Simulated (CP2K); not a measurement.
# GeF4 (tetrafluorogermane), step by step, part 2 of 2

CP2K 2026.2.

### Step 4. The doublet cation: energy and forces at UBLYP/DZVP-MOLOPT-SR-GTH (core potential) (run 6)

Contents of molecule.inp:

```
&GLOBAL
    PROJECT molecule
    RUN_TYPE ENERGY_FORCE
    PRINT_LEVEL MEDIUM
&END GLOBAL
&FORCE_EVAL
    METHOD Quickstep
    &DFT
        BASIS_SET_FILE_NAME BASIS_MOLOPT
        POTENTIAL_FILE_NAME GTH_POTENTIALS
        CHARGE 1
        MULTIPLICITY 2
        LSD T
        &QS
            METHOD GPW
            EPS_DEFAULT 1.0E-10
        &END QS
        &MGRID
            CUTOFF 400
            REL_CUTOFF 50
            NGRIDS 4
        &END MGRID
        &POISSON
            PERIODIC NONE
            POISSON_SOLVER MULTIPOLE
        &END POISSON
        &SCF
            SCF_GUESS ATOMIC
            EPS_SCF 1.0E-08
            MAX_SCF 40
            &OT
                MINIMIZER DIIS
                PRECONDITIONER FULL_SINGLE_INVERSE
            &END OT
            &OUTER_SCF
                EPS_SCF 1.0E-08
                MAX_SCF 5
            &END OUTER_SCF
        &END SCF
        &XC
            &XC_FUNCTIONAL
                &GGA_X_B88
                &END GGA_X_B88
                &GGA_C_LYP
                &END GGA_C_LYP
            &END XC_FUNCTIONAL
        &END XC
        &PRINT
            &MOMENTS
                PERIODIC F
                REFERENCE COM
                MAX_MOMENT 1
            &END MOMENTS
            &MO_CUBES
                NLUMO 1
                NHOMO -1
                WRITE_CUBE F
            &END MO_CUBES
            &HIRSHFELD OFF
            &END HIRSHFELD
        &END PRINT
    &END DFT
    &SUBSYS
        &CELL
            ABC 9.6 9.6 9.5
            PERIODIC NONE
        &END CELL
        &COORD
            F     -0.445650     0.094790     1.609200
            Ge     0.000290     0.000080     0.000400
            F      1.262460    -1.085410    -0.160740
            F     -1.300340    -0.518920    -0.916670
            F      0.483230     1.509470    -0.532190
        &END COORD
        &TOPOLOGY
            &CENTER_COORDINATES
            &END CENTER_COORDINATES
        &END TOPOLOGY
        &KIND F
            BASIS_SET DZVP-MOLOPT-SR-GTH-q7
            POTENTIAL GTH-BLYP-q7
        &END KIND
        &KIND Ge
            BASIS_SET DZVP-MOLOPT-SR-GTH-q4
            POTENTIAL GTH-BLYP-q4
        &END KIND
    &END SUBSYS
    &PRINT
        &FORCES ON
        &END FORCES
    &END PRINT
&END FORCE_EVAL
```

On the command line:

```sh
$ OMP_NUM_THREADS=2 cp2k.psmp molecule.inp > molecule.out
```

What it wrote:

```text
CP2K| version string:                                       CP2K version 2026.2
 CP2K| Input file name                                              molecule.inp

 GLOBAL| Basis set file name                                        BASIS_MOLOPT
 GLOBAL| Potential file name                                      GTH_POTENTIALS
 GLOBAL| Coordinate file name                                      __STD_INPUT__
 GLOBAL| Method name                                                        CP2K
 GLOBAL| Project name                                                   molecule
 GLOBAL| Run type                                                   ENERGY_FORCE
 GLOBAL| FFT library                                                       FFTW3
 GLOBAL| Diagonalization library                                       ScaLAPACK
 GLOBAL| Global print level                                               MEDIUM
 GLOBAL| Total number of message passing processes                             1
 GLOBAL| Number of threads for this process                                    2
 GLOBAL| CPU model name                                                  UNKNOWN

 CELL| Volume [angstrom^3]:                                           875.520000
 CELL| Vector a [angstrom]:       9.600     0.000     0.000   |a| =     9.600000
 CELL| Vector b [angstrom]:       0.000     9.600     0.000   |b| =     9.600000
 CELL| Vector c [angstrom]:       0.000     0.000     9.500   |c| =     9.500000
 CELL| Angle (b,c), alpha [degree]:                                    90.000000
 CELL| Angle (a,c), beta  [degree]:                                    90.000000
 CELL| Angle (a,b), gamma [degree]:                                    90.000000
 CELL| Numerically orthorhombic:                                             YES
 CELL| Periodicity                                                          NONE

 GENERATE|  Preliminary Number of Bonds generated:                             0
 GENERATE|  Achieved consistency in connectivity generation.

 PW_GRID| Information for grid number                                          1
 PW_GRID| Cutoff [a.u.]                                                     34.5
 PW_GRID| spherical cutoff:                                                   NO
 PW_GRID|   Bounds   1              0      49                Points:          50
 PW_GRID|   Bounds   2              0      49                Points:          50
 PW_GRID|   Bounds   3              0      49                Points:          50
 PW_GRID| Volume element (a.u.^3)  0.4727E-01     Volume (a.u.^3)      5908.3019
 PW_GRID| Grid span                                                    HALFSPACE

 DFT| Spin unrestricted (spin-polarized) Kohn-Sham calculation               UKS
 DFT| Multiplicity                                                             2
 DFT| Number of spin states                                                    2
 DFT| Charge                                                                   1
 DFT| Self-interaction correction (SIC)                                       NO
 DFT| Cutoffs: density                                              1.000000E-10
 DFT|          gradient                                             1.000000E-10
 DFT|          tau                                                  1.000000E-10
 DFT|          cutoff_smoothing_range                               0.000000E+00
 DFT| XC density smoothing                                                  NONE
 DFT| XC derivatives                                                          PW

 FUNCTIONAL| GGA_X_B88:
 FUNCTIONAL| {scale=1.000, spin-polarized}
 FUNCTIONAL| GGA_C_LYP:
 FUNCTIONAL| {scale=1.000, spin-polarized}

 QS| Method:                                                                 GPW
 QS| Density plane wave grid type                        NON-SPHERICAL FULLSPACE
 QS| Number of grid levels:                                                    4
 QS| Density cutoff [a.u.]:                                                200.0
 QS| Multi grid cutoff [a.u.]: 1) grid level                               200.0
 QS|                           2) grid level                                66.7
 QS|                           3) grid level                                22.2
 QS|                           4) grid level                                 7.4
 QS| Grid level progression factor:                                          3.0
 QS| Relative density cutoff [a.u.]:                                        25.0
 QS| Interaction thresholds: eps_pgf_orb:                                1.0E-05
 QS|                         eps_filter_matrix:                          0.0E+00
 QS|                         eps_core_charge:                            1.0E-12
 QS|                         eps_rho_gspace:                             1.0E-10
 QS|                         eps_rho_rspace:                             1.0E-10
 QS|                         eps_gvg_rspace:                             1.0E-05
 QS|                         eps_ppl:                                    1.0E-02
 QS|                         eps_ppnl:                                   1.0E-07

 ATOMIC KIND INFORMATION

  1. Atomic kind: F                                     Number of atoms:       4

     Orbital Basis Set                                     DZVP-MOLOPT-SR-GTH-q7

[... 152 lines left out ...]
                                        Core Energy ::          -40.745651164351
[... 37 lines left out ...]
 Energy components [Hartree]           Total Energy ::           -3.693140975775
[... 7 lines left out ...]
                       Total Pseudopotential Energy ::           -7.228920079148
[... 59 lines left out ...]
  Decoupling Energy:                                               0.0977418808
[... 13 lines left out ...]
  Decoupling Energy:                                               0.0962267302
[... 13 lines left out ...]
  Decoupling Energy:                                               0.0962490621
[... 13 lines left out ...]
  Decoupling Energy:                                               0.0962381407
[... 13 lines left out ...]
  Decoupling Energy:                                               0.0962377794
[... 13 lines left out ...]
  Decoupling Energy:                                               0.0962374202
[... 33 lines left out ...]
  Step     Update method      Time    Convergence         Total energy    Change
[... 13 lines left out ...]
  Decoupling Energy:                                               0.0962374782
[... 13 lines left out ...]
  Decoupling Energy:                                               0.0962374873
[... 13 lines left out ...]
  Decoupling Energy:                                               0.0962375077
[... 13 lines left out ...]
  Decoupling Energy:                                               0.0962375233
[... 13 lines left out ...]
  Decoupling Energy:                                               0.0962375319
[... 22 lines left out ...]
  Hartree energy:                                             111.68354227896629
[... 24 lines left out ...]
  Decoupling Energy:                                               0.0962375428
[... 13 lines left out ...]
  Decoupling Energy:                                               0.0962375434
[... 13 lines left out ...]
  Decoupling Energy:                                               0.0962375568
[... 13 lines left out ...]
  Decoupling Energy:                                               0.0962375681
[... 13 lines left out ...]
  Decoupling Energy:                                               0.0962375876
[... 13 lines left out ...]
  Decoupling Energy:                                               0.0962376098
[... 21 lines left out ...]
  outer SCF iter =    3 RMS gradient =   0.16E-03 energy =       -100.4783026117
[... 25 lines left out ...]
  Decoupling Energy:                                               0.0962376195
[... 13 lines left out ...]
  Decoupling Energy:                                               0.0962376530
[... 13 lines left out ...]
  Decoupling Energy:                                               0.0962376666
[... 13 lines left out ...]
  Decoupling Energy:                                               0.0962377285
[... 13 lines left out ...]
  Decoupling Energy:                                               0.0962378311
[... 23 lines left out ...]
  Core Hamiltonian energy:                                     74.19224506331692
[... 23 lines left out ...]
  Decoupling Energy:                                               0.0962379574
[... 13 lines left out ...]
  Decoupling Energy:                                               0.0962380839
[... 13 lines left out ...]
  Decoupling Energy:                                               0.0962381643
[... 13 lines left out ...]
  Decoupling Energy:                                               0.0962382664
[... 13 lines left out ...]
  Decoupling Energy:                                               0.0962383928
[... 13 lines left out ...]
  Decoupling Energy:                                               0.0962385159
[... 21 lines left out ...]
  Total energy:                                              -100.47908766307336
[... 25 lines left out ...]
  Decoupling Energy:                                               0.0962421716
[... 13 lines left out ...]
  Decoupling Energy:                                               0.0962454631
[... 13 lines left out ...]
  Decoupling Energy:                                               0.0962457953
[... 1 line left out ...]
  Decoupling Energy:                                               0.0962457962
    20 OT DIIS     0.80E-01    1.4     0.00001214      -100.4794787657 -7.23E-08
  Decoupling Energy:                                               0.0962458047
    21 OT DIIS     0.80E-01    1.4     0.00000892      -100.4794787621  3.68E-09
  Decoupling Energy:                                               0.0962457937
    22 OT DIIS     0.80E-01    1.4     0.00000744      -100.4794788355 -7.34E-08
  Decoupling Energy:                                               0.0962457808
    23 OT DIIS     0.80E-01    1.4     0.00000566      -100.4794788797 -4.42E-08
  Decoupling Energy:                                               0.0962457773
    24 OT DIIS     0.80E-01    1.4     0.00000519      -100.4794788980 -1.83E-08
  Decoupling Energy:                                               0.0962457718
    25 OT DIIS     0.80E-01    1.4     0.00000536      -100.4794788488  4.92E-08
  Decoupling Energy:                                               0.0962457758
    26 OT DIIS     0.80E-01    1.4     0.00000376      -100.4794788534 -4.63E-09
  Decoupling Energy:                                               0.0962457803
    27 OT DIIS     0.80E-01    1.4     0.00000813      -100.4794788699 -1.65E-08
  Decoupling Energy:                                               0.0962457857
    28 OT DIIS     0.80E-01    1.4     0.00000407      -100.4794788546  1.53E-08
  Decoupling Energy:                                               0.0962457919
    29 OT DIIS     0.80E-01    1.4     0.00000265      -100.4794788709 -1.62E-08
  Decoupling Energy:                                               0.0962457963
    30 OT DIIS     0.80E-01    1.4     0.00000368      -100.4794788933 -2.24E-08
  Decoupling Energy:                                               0.0962458049
    31 OT DIIS     0.80E-01    1.4     0.00000272      -100.4794789223 -2.90E-08
  Decoupling Energy:                                               0.0962458112
    32 OT DIIS     0.80E-01    1.4     0.00000250      -100.4794789380 -1.57E-08
  Decoupling Energy:                                               0.0962458175
    33 OT DIIS     0.80E-01    1.4     0.00000238      -100.4794789438 -5.78E-09
  Decoupling Energy:                                               0.0962458236
    34 OT DIIS     0.80E-01    1.4     0.00000137      -100.4794789565 -1.27E-08
  Decoupling Energy:                                               0.0962458277
    35 OT DIIS     0.80E-01    1.4     0.00000114      -100.4794789606 -4.07E-09
  Decoupling Energy:                                               0.0962458306
    36 OT DIIS     0.80E-01    1.4     0.00000089      -100.4794789616 -9.84E-10
  Decoupling Energy:                                               0.0962458350
    37 OT DIIS     0.80E-01    1.4     0.00000068      -100.4794789633 -1.75E-09
  Decoupling Energy:                                               0.0962458350
    38 OT DIIS     0.80E-01    1.4     0.00000051      -100.4794789618  1.59E-09
  Decoupling Energy:                                               0.0962458359
    39 OT DIIS     0.80E-01    1.4     0.00000041      -100.4794789635 -1.74E-09
  Decoupling Energy:                                               0.0962458354
    40 OT DIIS     0.80E-01    1.4     0.00000028      -100.4794789634  4.99E-11

  Leaving inner SCF loop after reaching    40 steps.

  Electronic density on regular grids:        -30.9999999028        0.0000000972
  Core density on regular grids:               31.9999999983       -0.0000000017
  Total charge density on r-space grids:        1.0000000955
  Total charge density g-space grids:           1.0000000955

  Overlap energy of the core charge distribution:               0.00000186574281
  Self energy of the core charge distribution:               -266.91870365652773
  Core Hamiltonian energy:                                     74.19023730282957
  Hartree energy:                                             111.68450942533930
  Exchange-correlation energy:                                -19.43552390082449

  Total energy:                                              -100.47947896344050

  outer SCF iter =    6 RMS gradient =   0.28E-06 energy =       -100.4794789634
  outer SCF loop FAILED to converge after    6 iterations or  240 steps

 *******************************************************************************
 *   ___                                                                       *
 *  /   \                                                                      *
 * [ABORT]                                                                     *
 *  \___/     SCF run NOT converged. To continue the calculation regardless,   *
 *    |             please set the keyword IGNORE_CONVERGENCE_FAILURE.         *
 *  O/|                                                                        *
 * /| |                                                                        *
 * / \                                                            qs_scf.F:702 *
 *******************************************************************************

 ===== Routine Calling Stack =====

            4 scf_env_do_scf
            3 qs_energies
            2 qs_forces
            1 CP2K

Program received signal SIGABRT: Process abort signal.
```

Wall time 5.7 min (2 threads of Arm Neoverse V1, shared host); peak memory 0.96 GiB.

The iterations ended before the threshold was met.

### Step 5. All runs side by side

```
run                                      level  SCF convergence threshold  iteration cap  partner    energy (Eh)  wall time
  1   BLYP/DZVP-MOLOPT-SR-GTH (core potential)                      1e-05             80     base    -100.996776       35 s
  2  UBLYP/DZVP-MOLOPT-SR-GTH (core potential)                      1e-05             40   cation    -100.479479    5.2 min
  3   BLYP/DZVP-MOLOPT-SR-GTH (core potential)                      1e-06             80     base    -100.996776       42 s
  4  UBLYP/DZVP-MOLOPT-SR-GTH (core potential)                      1e-06             40   cation  not converged    5.6 min
  5   BLYP/DZVP-MOLOPT-SR-GTH (core potential)                      1e-08             80     base  not converged       73 s
  6  UBLYP/DZVP-MOLOPT-SR-GTH (core potential)                      1e-08             40   cation  not converged    5.7 min
```

### Step 6. Summary of results

This closing draws on all 2 parts.

| quantity | value |
| --- | --- |
| run 3, BLYP/DZVP-MOLOPT-SR-GTH: total energy | -100.99678 Eh |
| run 3, BLYP/DZVP-MOLOPT-SR-GTH: dipole moment | 0.01 D |
| run 3, BLYP/DZVP-MOLOPT-SR-GTH: HOMO energy | -10.43 eV |
| run 3, BLYP/DZVP-MOLOPT-SR-GTH: LUMO energy | -2.63 eV |
| run 3, BLYP/DZVP-MOLOPT-SR-GTH: HOMO–LUMO gap | 7.80 eV |
| vertical ionisation energy (to the doublet cation) | 14.076 eV |

What this shows: The vertical ionisation energy comes to 14.08 eV (325 kcal/mol). The negative HOMO energy of the first species, 10.43 eV, lies 3.64 eV below that difference. All runs together took 19 min, the longest 5.7 min. 3 of the 6 runs did not end normally.
